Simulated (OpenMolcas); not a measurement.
**One shape, several levels: triplet CH4F2OSi**

Wanted: a comparison of 5 runs (UHF/STO-3G, U-r2SCAN/cc-pVDZ, UB3LYP/cc-pVDZ, UPBE/cc-pVDZ, USVWN5/cc-pVDZ) of triplet CH4F2OSi. 

The calculation is run with OpenMolcas 26.06.

## Step 1: The system as given

The species is CH4F2OSi (9 atoms), meant as a triplet with charge 0. As SMILES of the parent species, `C[Si](O)(F)F`. Geometry: relaxed at PBE0-D4/def2-TZVP. This is one conformer, not always the lowest. That shape belongs to the parent species and isn't relaxed for this state.

Bond lengths: C1–Si2 1.831 Å, Si2–O3 1.621 Å, Si2–F4 1.590 Å, Si2–F5 1.590 Å, C1–H6 1.092 Å, C1–H7 1.092 Å, C1–H8 1.092 Å, O3–H9 0.958 Å. Some angles: C1–Si2–O3 109.9°, C1–Si2–F4 111.2°, C1–Si2–F5 111.2°, O3–Si2–F4 110.0°, O3–Si2–F5 110.0°, F4–Si2–F5 104.6°, Si2–C1–H6 110.5°, Si2–C1–H7 110.5°, Si2–C1–H8 110.6°, Si2–O3–H9 119.7°.

## Step 2: A single-point energy at UHF/STO-3G (run 1)

File run.inp:

```
* CH4F2OSi Hartree-Fock
>>> EXPORT MOLCAS_PRINT=2
&gateway
baslib=$CurrDir
coord
9
angstrom
C       -1.189400       0.338900      -0.162200
Si       0.580100      -0.130700      -0.192500
O        1.083400      -0.479900       1.308000
F        0.827400      -1.374000      -1.151900
F        1.471900       1.032700      -0.807900
H       -1.795500      -0.480100       0.229600
H       -1.342100       1.213300       0.473300
H       -1.540100       0.577500      -1.168100
H        1.992700      -0.743900       1.454700
basis=STO-3G
group=NoSym
&seward
&scf
uhf
spin=3
thresholds=1e-10 1e-07 1e-07 1e-05
prorbitals=1
```

The basis set STO-3G is read from a file made from the Basis Set Exchange's data (not shown).

Started as:

```sh
$ export MOLCAS_MEM=1860
$ pymolcas run.inp > run.log
```

Output:

```text
--- Start Module: gateway ---
[...]
--- Stop Module: gateway /rc=_RC_ALL_IS_WELL_ ---
--- Start Module: seward ---
[...]
      Basis functions           33
--- Stop Module: seward /rc=_RC_ALL_IS_WELL_ ---
--- Start Module: scf ---
[...]
       Convergence after  31 Iterations
[...]
::    Total SCF energy                               -594.9861446039
[...]
      Total spin, S                                     1.0017785449
[...]
      Total electronic charge=   50.000000
      Total            charge=   -0.000000
[...]
      Dipole Moment (debye):
      Origin of the operator (angstrom)=    0.6149   -0.1345   -0.2311
                   X=  3.0491E-01               Y= -3.8842E-01               Z=  2.1473E+00           Total=  2.2033E+00
      Quadrupole Moment (debye*angstrom):
[...]
--- Stop Module: scf /rc=_RC_ALL_IS_WELL_ ---
[...]
```

Wall time 2.6 s (1 thread of Intel Xeon Platinum 8375C at 2.90GHz (Ice Lake), shared host); peak memory 0.37 GiB.

## Step 3: The energy at U-r2SCAN/cc-pVDZ (run 2)

File mol.xyz:

```xyz
9

C     -1.189400     0.338900    -0.162200
Si     0.580100    -0.130700    -0.192500
O      1.083400    -0.479900     1.308000
F      0.827400    -1.374000    -1.151900
F      1.471900     1.032700    -0.807900
H     -1.795500    -0.480100     0.229600
H     -1.342100     1.213300     0.473300
H     -1.540100     0.577500    -1.168100
H      1.992700    -0.743900     1.454700
```

File calc.input:

```
* CH4F2OSi Kohn-Sham DFT

&GATEWAY
  BasLib=$CurrDir
  Coord=mol.xyz
  Basis=cc-pVDZ
  Group=NoSym

&SEWARD
  GridInput
  Grid=UltraFine
  End of Grid

&SCF
  UHF
  Spin=3
  KSDFT=2
  1.0 MGGA_X_R2SCAN
  1.0 MGGA_C_R2SCAN
  Thresholds=1e-10 1e-07 1e-07 1e-05
  PrOrbitals=1
```

The basis set cc-pVDZ is read from a file made from the Basis Set Exchange's data (not shown).

Started as:

```sh
$ export MOLCAS_MEM=1860
$ pymolcas calc.input > calc.log
```

Output:

```text
--- Start Module: gateway ---
[...]
--- Stop Module: gateway /rc=_RC_ALL_IS_WELL_ ---
--- Start Module: seward ---
[...]
      Basis functions           94
--- Stop Module: seward /rc=_RC_ALL_IS_WELL_ ---
[...]
--- Start Module: scf ---
[...]
       Convergence after  26 Iterations
[...]
::    Total KS-DFT energy                            -604.6203997883
[...]
      Total spin, S                                     1.0011549881
[...]
      Total electronic charge=   50.000000
      Total            charge=   -0.000000
[...]
      Dipole Moment (debye):
      Origin of the operator (angstrom)=    0.6149   -0.1345   -0.2311
                   X= -3.2245E+00               Y=  8.8489E-01               Z= -1.5500E-01           Total=  3.3474E+00
      Quadrupole Moment (debye*angstrom):
[...]
--- Stop Module: scf /rc=_RC_ALL_IS_WELL_ ---
[...]
```

It took 2.1 min on 1 thread of Intel Xeon Platinum 8375C at 2.90GHz (Ice Lake), shared host; peak memory 0.52 GiB.

Run 3 isn't shown in full; the table further down has it.

## Step 4: The energy at UPBE/cc-pVDZ (run 4)

File struct.xyz:

```xyz
9

C     -1.189400     0.338900    -0.162200
Si     0.580100    -0.130700    -0.192500
O      1.083400    -0.479900     1.308000
F      0.827400    -1.374000    -1.151900
F      1.471900     1.032700    -0.807900
H     -1.795500    -0.480100     0.229600
H     -1.342100     1.213300     0.473300
H     -1.540100     0.577500    -1.168100
H      1.992700    -0.743900     1.454700
```

File calc.inp:

```
&GATEWAY
BasLib = $CurrDir
Coord = struct.xyz
Basis = cc-pVDZ
Group = NoSym
&SEWARD
GridInput
Grid=UltraFine
End of Grid
&SCF
UHF
Spin = 3
KSDFT = PBE
Thresholds = 1e-10 1e-07 1e-07 1e-05
PrOrbitals = 1 1
```

The basis set cc-pVDZ is read from a file made from the Basis Set Exchange's data (not shown).

Started as:

```sh
$ export MOLCAS_MEM=1860
$ pymolcas calc.inp > calc.log
```

Output:

```text
--- Start Module: gateway ---
[...]
--- Stop Module: gateway /rc=_RC_ALL_IS_WELL_ ---
--- Start Module: seward ---
[...]
      Basis functions           94
--- Stop Module: seward /rc=_RC_ALL_IS_WELL_ ---
[...]
--- Start Module: scf ---
[...]
       Convergence after  46 Iterations
[...]
::    Total KS-DFT energy                            -604.3098200389
[...]
      Total spin, S                                     1.0006054224
[...]
      Total electronic charge=   50.000000
      Total            charge=   -0.000000
[...]
      Dipole Moment (debye):
      Origin of the operator (angstrom)=    0.6149   -0.1345   -0.2311
                   X= -9.2973E+00               Y=  3.2447E+00               Z= -5.2786E+00           Total=  1.1173E+01
      Quadrupole Moment (debye*angstrom):
[...]
--- Stop Module: scf /rc=_RC_ALL_IS_WELL_ ---
[...]
```

Wall time 2 min (1 thread of Intel Xeon Platinum 8375C at 2.90GHz (Ice Lake), shared host); peak memory 0.52 GiB.

## Step 5: The energy at USVWN5/cc-pVDZ (run 5)

File test.inp:

```
>>> EXPORT MOLCAS_PRINT=2

&GATEWAY
  BasLib=$CurrDir
  Coord
  9
  bohr
  C     -2.24764025     0.64042818    -0.30651358
  Si     1.09623012    -0.24698720    -0.36377228
  O      2.04732928    -0.90687957     2.47176177
  F      1.56355940    -2.59648370    -2.17677552
  F      2.78148788     1.95152017    -1.52670974
  H     -3.39300326    -0.90725751     0.43388112
  H     -2.53620143     2.29280471     0.89440737
  H     -2.91036720     1.09131684    -2.20738909
  H      3.76565725    -1.40576726     2.74898459
  Basis=cc-pVDZ
  Group=NoSym

&SEWARD
  GridInput
  Grid=UltraFine
  End of Grid

&SCF
  UHF
  Spin=3
  KSDFT=SVWN5
  Thresholds=1e-10 1e-07 1e-07 1e-05
  PrOrbitals=1 2
```

The basis set cc-pVDZ is read from a file made from the Basis Set Exchange's data (not shown).

Started as:

```sh
$ export MOLCAS_MEM=1860
$ pymolcas test.inp > test.log
```

Output:

```text
--- Start Module: gateway ---
[...]
--- Stop Module: gateway /rc=_RC_ALL_IS_WELL_ ---
--- Start Module: seward ---
[...]
      Basis functions           94
--- Stop Module: seward /rc=_RC_ALL_IS_WELL_ ---
[...]
--- Start Module: scf ---
[...]
       Convergence after  39 Iterations
[...]
::    Total KS-DFT energy                            -601.4428038238
[...]
      Total spin, S                                     1.0004424363
[...]
      Total electronic charge=   50.000000
      Total            charge=   -0.000000
[...]
      Dipole Moment (debye):
      Origin of the operator (angstrom)=    0.6149   -0.1345   -0.2311
                   X= -9.0731E+00               Y=  3.1143E+00               Z= -4.7859E+00           Total=  1.0720E+01
      Quadrupole Moment (debye*angstrom):
[...]
--- Stop Module: scf /rc=_RC_ALL_IS_WELL_ ---
[...]
```

It took 63 s on 1 thread of Intel Xeon Platinum 8375C at 2.90GHz (Ice Lake), shared host; peak memory 0.52 GiB.

## Step 6: The series

```
run             level  integration grid  energy (Eh)  dipole moment (D)   ⟨S²⟩  wall time
  1        UHF/STO-3G                 –  -594.986145               2.20  2.005      2.6 s
  2  U-r2SCAN/cc-pVDZ         UltraFine  -604.620400               3.35  2.003    2.1 min
  3    UB3LYP/cc-pVDZ         UltraFine  -604.799349               3.08  2.003       80 s
  4      UPBE/cc-pVDZ         UltraFine  -604.309820              11.17  2.002      2 min
  5    USVWN5/cc-pVDZ         UltraFine  -601.442804              10.72  2.001       63 s
```

## Step 7: What came out

| quantity | value |
| --- | --- |
| run 5: total energy | -601.44280 Eh |
| run 5: dipole moment | 10.72 D |
| run 5: HOMO energy (highest over α and β) | -0.89 eV |
| run 5: ⟨S²⟩ | 2.001 |

**Reading.** The dipole moment (its size) runs from 2.20 D (UHF/STO-3G) to 11.17 D (UPBE/cc-pVDZ). The two ends differ in method and basis. So wide a spread suggests that the runs ended on unlike SCF solutions, not only an effect of the method. Totals of different functionals can't be ranked against each other. In run 1 the basis is minimal, so the values are rough. All runs together took 6.6 min, the longest 2.1 min.
